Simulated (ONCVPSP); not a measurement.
# An ONCV potential for oxygen, from input to tests

Task: generate the file, and judge it by its errors in other configurations, its logarithmic derivatives, its ghosts and its cutoff.

Program: ONCVPSP 4.0.1.1 (patched build). Reference atom: PBE, scalar-relativistic, spherical and spin-unpolarised. All values are calculated.

## (1) The design

The settings as typed:

```
element                 : oxygen (O, Z = 8)
type                    : optimised norm-conserving Vanderbilt (ONCV)
frozen core             : [He]
valence charge          : 6
reference configuration : 2s1 2p5
partial waves           : 2s: rc 0.85 bohr, ncon 4, nbas 7, qcut 7.6 1/bohr, 2 projectors, debl 3.7 Ha; 2p: rc 2.15 bohr, ncon 4, nbas 7, qcut 8.1 1/bohr, 2 projectors, debl 0.7 Ha
local potential         : polynomial inside 0.65 bohr (lpopt 4, dvloc0 0 Ha)
core correction         : Teter function, fcfact 3.5, rcfact 1.1
```

An earlier all-electron run gives the scale for the radii.

All-electron outer shells of the reference configuration (PBE, scalar-relativistic, ld1.x):

```tsv
shell	level (eV)	outermost node (bohr)	outermost maximum (bohr)
1s	-515.42	–	0.13
2s	-24.42	0.28	0.87
2p	-9.45	–	0.82
```

## (2) The generation run

O.dat reads:

```
# ATOM AND REFERENCE CONFIGURATION
# atsym  z   nc   nv     iexc    psfile
  O 8.00    1    2        4      upf
#
#   n    l    f
    1    0    2.00
    2    0    1.00
    2    1    5.00
#
# PSEUDOPOTENTIAL AND OPTIMIZATION
# lmax
    1
#
#   l,   rc,      ep,       ncon, nbas, qcut
    0    0.85    0.00    4    7    7.60
    1    2.15    0.00    4    7    8.10
#
# LOCAL POTENTIAL
# lloc, lpopt,  rc(5),   dvloc0
    4    4    0.65    0.00
#
# VANDERBILT-KLEINMAN-BYLANDER PROJECTORs
# l, nproj, debl
    0    2    3.70
    1    2    0.70
#
# MODEL CORE CHARGE
# icmod, fcfact, rcfact
    3    3.50    1.10
#
# LOG DERIVATIVE ANALYSIS
# epsh1, epsh2, depsh
   -2.00    5.00    0.02
#
# OUTPUT GRID
# rlmax, drl
    6.00    0.01
#
# TEST CONFIGURATIONS
# ncnf
    4
# nvcnf
#   n    l    f
    2
    2    0    2.00
    2    1    4.00
#
    2
    2    0    2.00
    2    1    3.00
#
    2
    2    0    2.00
    2    1    2.00
#
    2
    2    0    0.00
    2    1    6.00
#
```

The run is started by

```bash
$ oncvpsp.x < O.dat > O.out
```

The output, O.out (without the consistency checks and plot data):

```text
ONCVPSP  (Optimized Norm-Conservinng Vanderbilt PSeudopotential)
scalar-relativistic version 4.0.1.1, modified

#   n    l    f        energy (Ha)
    1    0    2.00    -1.8941227E+01
    2    0    1.00    -8.9742521E-01
    2    1    5.00    -3.4733384E-01

Reference configufation results
  iterations    20
  all-electron total energy (Ha)   -7.44524220D+01

Begin loop to  construct optimized pseudo wave functions
and semi-local pseudopoentials for all angular momenta

   Wellstate for l =  0  n =  4
     eigenvalue =   2.8026
     asymptotic potential =   3.3026
     half-point radius =  2.7270

Calculating optimized projector #   1

 for l=   0

    Fraction of norm inside rc  0.322989
    Optimizing pswf for qcut=   7.61 a_B^-1,  ecut=  28.95 Ha
    Residual kinetic energy error=  4.84D-03 Ha

    Energy error per electron        Cutoff
         Ha          eV             Ha
         0.01000     0.27211       24.62
         0.00100     0.02721       73.82
         0.00010     0.00272      156.43
         0.00001     0.00027      183.02

Calculating optimized projector #   2

 for l=   0

    Fraction of norm inside rc  0.058517
    Optimizing pswf for qcut=   7.61 a_B^-1,  ecut=  28.95 Ha
    Residual kinetic energy error=  2.75D-03 Ha

    Energy error per electron        Cutoff
         Ha          eV             Ha
         0.01000     0.27211       21.73
         0.00100     0.02721       34.83
         0.00010     0.00272      117.65
         0.00001     0.00027      228.27

   Wellstate for l =  1  n =  3
     eigenvalue =   0.3527
     asymptotic potential =   0.8527
     half-point radius =  4.6354

Calculating optimized projector #   1

 for l=   1

    Fraction of norm inside rc  0.891870
    Optimizing pswf for qcut=   8.10 a_B^-1,  ecut=  32.80 Ha
    Residual kinetic energy error=  3.72D-09 Ha

    Energy error per electron        Cutoff
         Ha          eV             Ha
         0.01000     0.27211       14.57
         0.00100     0.02721       18.77
         0.00010     0.00272       22.18
         0.00001     0.00027       25.20

Calculating optimized projector #   2

 for l=   1

    Fraction of norm inside rc  0.136079
    Optimizing pswf for qcut=   8.10 a_B^-1,  ecut=  32.80 Ha
    Residual kinetic energy error=  6.84D-09 Ha

    Energy error per electron        Cutoff
         Ha          eV             Ha
         0.01000     0.27211       13.28
         0.00100     0.02721       18.28
         0.00010     0.00272       22.24
         0.00001     0.00027       25.65

Construct Vanderbilt / Kleinmman-Bylander projectors

B matrix Hermiticity error, ll=   0
   1   2   -2.1385E-04

  Orthonormal projector coefficients  1.3888E+01  3.8290E+00

B matrix Hermiticity error, ll=   1
   1   2    2.4982E-05

  Orthonormal projector coefficients -1.9073E+00 -1.3824E+00

Model core correction analysis
  based on d2Exc/dn_idn_j

d2excae - all-electron derivatives

   -5.478278D-02   -4.652920D-02
   -4.653164D-02   -4.413790D-02

d2excps - pseudofunction derivatives with no core correction

   -5.306723D-02   -4.742162D-02
   -4.742272D-02   -4.394190D-02

rms 2nd derivative error    1.069107E-03

rmatch, rhocmatch    0.4113    7.0702

Teter function model core charge with specified parameters

d2excps - pseudofunction derivatives with core correction

   -5.245743D-02   -4.744205D-02
   -4.744319D-02   -4.419423D-02

rms 2nd derivative error    1.329909E-03

Pseudoatom total energy  -14.717932

Diagnostic tests using Vanderbilt-Kleinman-Bylander pseudopotentials
  1 or more projectors used as specified by nproj input data

   l    rcore       rmatch      e in        delta e   norm test  slope test

   0   0.8532584   0.8791652  -0.8974252  -0.0000184   1.0000520   1.0006452
   0   0.8532584   0.8791652   2.8025748   0.0000238   1.0002665   1.0002665

   1   2.1565901   2.2220689  -0.3473338  -0.0000004   1.0000352   1.0000379
   1   2.1565901   2.2220689   0.3526661   0.0000016   1.0000605   1.0000605

 Testing for bound ghosts
   n   l    E NL Schr. Eq   E Basis Diag.   E Cutoff

   1   0       -0.897444       -0.840451    256.21

   2   1       -0.347334       -0.347137     47.91

 Testing for highly-localized positive-energy ghosts
       l    <radius>/rc     E Basis Diag.   E Cutoff

Test configuration 0

   n   l     f        eae           eps        diff
   1   0  2.0000  -18.94122740
   2   0  1.0000   -0.89742521   -0.89744358   -1.84D-05
   2   1  5.0000   -0.34733384   -0.34733421   -3.73D-07

    Total energies and differences
      AE_ref= -7.44524220D+01  AE_tst= -7.44524220D+01  dif=  0.00D+00
      PS_ref= -1.47179324D+01  PS_tst= -1.47179324D+01  dif= -1.30D-13
      PSP excitation error=  1.30D-13

Test configuration 1

   n   l     f        eae           eps        diff
   1   0  2.0000  -18.91476935
   2   0  2.0000   -0.88057190   -0.87521974    5.35D-03
   2   1  4.0000   -0.33186936   -0.32769627    4.17D-03

    Total energies and differences
      AE_ref= -7.44524220D+01  AE_tst= -7.50018258D+01  dif= -5.49D-01
      PS_ref= -1.47179324D+01  PS_tst= -1.52667753D+01  dif= -5.49D-01
      PSP excitation error= -5.61D-04

Test configuration 2

   n   l     f        eae           eps        diff
   1   0  2.0000  -19.60819054
   2   0  2.0000   -1.45761465   -1.44502354    1.26D-02
   2   1  3.0000   -0.89851879   -0.87882879    1.97D-02

    Total energies and differences
      AE_ref= -7.44524220D+01  AE_tst= -7.43980121D+01  dif=  5.44D-02
      PS_ref= -1.47179324D+01  PS_tst= -1.46735344D+01  dif=  4.44D-02
      PSP excitation error=  1.00D-02

Test configuration 3

   n   l     f        eae           eps        diff
   1   0  2.0000  -20.49678569
   2   0  2.0000   -2.14418580   -2.11347667    3.07D-02
   2   1  2.0000   -1.58911092   -1.53314199    5.60D-02

    Total energies and differences
      AE_ref= -7.44524220D+01  AE_tst= -7.31637494D+01  dif=  1.29D+00
      PS_ref= -1.47179324D+01  PS_tst= -1.34749403D+01  dif=  1.24D+00
      PSP excitation error=  4.57D-02

Test configuration 4

   n   l     f        eae           eps        diff
   1   0  2.0000  -18.96613814
   2   1  6.0000   -0.36181493   -0.36544169   -3.63D-03

    Total energies and differences
      AE_ref= -7.44524220D+01  AE_tst= -7.39016784D+01  dif=  5.51D-01
      PS_ref= -1.47179324D+01  PS_tst= -1.41666518D+01  dif=  5.51D-01
      PSP excitation error= -5.37D-04
```

It took 2.9 s on 1 thread of Neoverse-N1, shared host.

All-electron and pseudo partial waves u(r) = r·R(r), from the program's wave files:

```tsv
r (bohr)	2p AE	2p PS	2s AE	2s PS
0.108	0.1174	0.0365	-0.4203	0.1064
0.215	0.3200	0.1380	-0.1998	0.2332
0.322	0.5084	0.2867	0.1535	0.3777
0.430	0.6552	0.4590	0.4732	0.5371
0.538	0.7563	0.6267	0.7090	0.7064
0.645	0.8165	0.7655	0.8588	0.8519
0.752	0.8440	0.8626	0.9379	0.9371
0.860	0.8468	0.9134	0.9635	0.9635
0.968	0.8317	0.9202	0.9505	0.9504
1.075	0.8045	0.8932	0.9123	0.9122
1.182	0.7696	0.8443	0.8585	0.8585
1.290	0.7296	0.7843	0.7956	0.7956
1.398	0.6872	0.7223	0.7290	0.7290
1.505	0.6443	0.6641	0.6628	0.6627
1.612	0.6018	0.6113	0.5984	0.5984
1.720	0.5599	0.5636	0.5368	0.5368
1.828	0.5196	0.5207	0.4793	0.4793
1.935	0.4815	0.4817	0.4269	0.4269
2.042	0.4455	0.4455	0.3790	0.3790
2.150	0.4114	0.4113	0.3353	0.3353
2.258	0.3794	0.3794	0.2960	0.2959
2.365	0.3499	0.3498	0.2611	0.2611
2.472	0.3224	0.3224	0.2299	0.2299
2.580	0.2967	0.2967	0.2020	0.2020
2.688	0.2729	0.2729	0.1773	0.1773
2.795	0.2511	0.2511	0.1556	0.1556
```

Densities times 4π (e/bohr³); a dash where the program caps the true core:

```tsv
r (bohr)	pseudo valence	true core	model core
0.108	1.542	–	20.64
0.322	5.338	26.41	4.557
0.538	8.508	1.135	0.1038
0.752	8.133	0.05479	0.0005185
0.968	5.483	0.002716	2.092e-05
1.182	3.079	0.0001447	1.619e-06
1.398	1.607	7.773e-06	0
1.612	0.8571	4.828e-07	0
1.828	0.4745	0	0
2.042	0.2725	0	0
2.258	0.1583	0	0
2.472	0.09369	0	0
2.688	0.05587	0	0
```

## (3) Transferability, from the output's test configurations

Excitation and ionisation energies from 2s1 2p5, with the error of the potential.

| valence configuration | charge | ΔE all-electron (eV) | error AE − PS (meV) |
| --- | --- | --- | --- |
| 2s2 2p4 | 0 | -14.950 | -15 |
| 2s2 2p3 | +1 | 1.480 | +272 |
| 2s2 2p2 | +2 | 35.067 | +1244 |
| 2s0 2p6 | 0 | 14.986 | -15 |

## (4) Logarithmic derivatives

Taken from the files of the generation run. The phase is arctan(r·R′/R) of the radial function R, unwrapped, with energies in Ha. A pole is an energy at which the radial function vanishes at the test radius. The pseudo phase is shifted by a multiple of π to meet the all-electron one at the reference energy. Levels narrower than the energy grid can be missing from the poles. The last column is the largest difference on the grid between −0.5 and +0.5 Ha.

| channel | radius (bohr) | reference (Ha) | poles AE | poles PS | window around the reference with phases within 0.05 rad (Ha) | largest difference near zero (rad) |
| --- | --- | --- | --- | --- | --- | --- |
| s | 0.86 | -0.90 | none | none | the whole range | 0.000 |
| p | 2.18 | -0.35 | -0.16, 3.03 | -0.16, 3.00 | below 4.6 | 0.000 |

Phases (rad) along the scan:

```tsv
E (Ha)	s AE	s PS	p AE	p PS
-1.98	-0.357	-0.357	1.260	1.260
-1.62	-0.512	-0.512	1.209	1.209
-1.26	-0.651	-0.651	1.121	1.121
-0.90	-0.774	-0.774	0.913	0.912
-0.54	-0.879	-0.879	-0.193	-0.193
-0.18	-0.970	-0.970	-1.545	-1.545
0.18	-1.046	-1.046	-1.879	-1.879
0.54	-1.112	-1.112	-2.247	-2.247
0.90	-1.169	-1.169	-3.108	-3.109
1.26	-1.218	-1.218	-4.019	-4.021
1.62	-1.261	-1.261	-4.363	-4.364
1.98	-1.299	-1.299	-4.515	-4.517
2.34	-1.332	-1.332	-4.603	-4.605
2.70	-1.362	-1.362	-4.665	-4.668
3.06	-1.389	-1.389	-4.716	-4.720
3.42	-1.414	-1.414	-4.764	-4.770
3.78	-1.437	-1.437	-4.817	-4.827
4.14	-1.458	-1.458	-4.887	-4.905
4.50	-1.477	-1.477	-5.004	-5.045
4.86	-1.495	-1.495	-5.283	-5.424
```

## (5) Plane-wave cutoff and ghosts

From the same output: the cutoffs (Ha) at which the residual kinetic energy of the hardest occupied pseudo-wave falls to 1 and 0.1 mHa per electron are 74 Ha and 156 Ha.

The program's own ghost test: no bound ghost flagged; no localised positive-energy state flagged.

Cutoff (Ha) at which the first wave of each channel reaches a given error (Ha per electron):

```tsv
error	s	p
1.0e-02	24.6	14.6
3.2e-03	32.0	16.7
1.0e-03	73.8	18.8
3.2e-04	137.0	20.6
1.0e-04	156.4	22.2
3.2e-05	170.0	23.8
1.0e-05	183.0	25.2
```

## (6) Results

| quantity | value |
| --- | --- |
| cutoffs for 1 and 0.1 mHa per electron, occupied waves | 74 Ha and 156 Ha |
| bound ghosts | none found |
| GHOST(+) flags | none at low energy |
| largest test error (AE − PS) | +1244 meV, for 2s2 2p2 |
| largest phase difference near zero energy, channels read | 0.000 rad |
| rms error of d²Exc/dn², without and with the model core | 1.07 and 1.33 mHa |

What this shows: By total energies transferability is poor: the largest error is 1244 meV on 35.1 eV, for 2s2 2p2. By its cutoff, 74 Ha for the looser tolerance, it is very hard. At the looser tolerance the 2s wave is the slowest; 2p needs 19 Ha. The program's ghost test flags no bound state. Near zero energy the phases of the channels with partial waves agree within 0.001 rad.
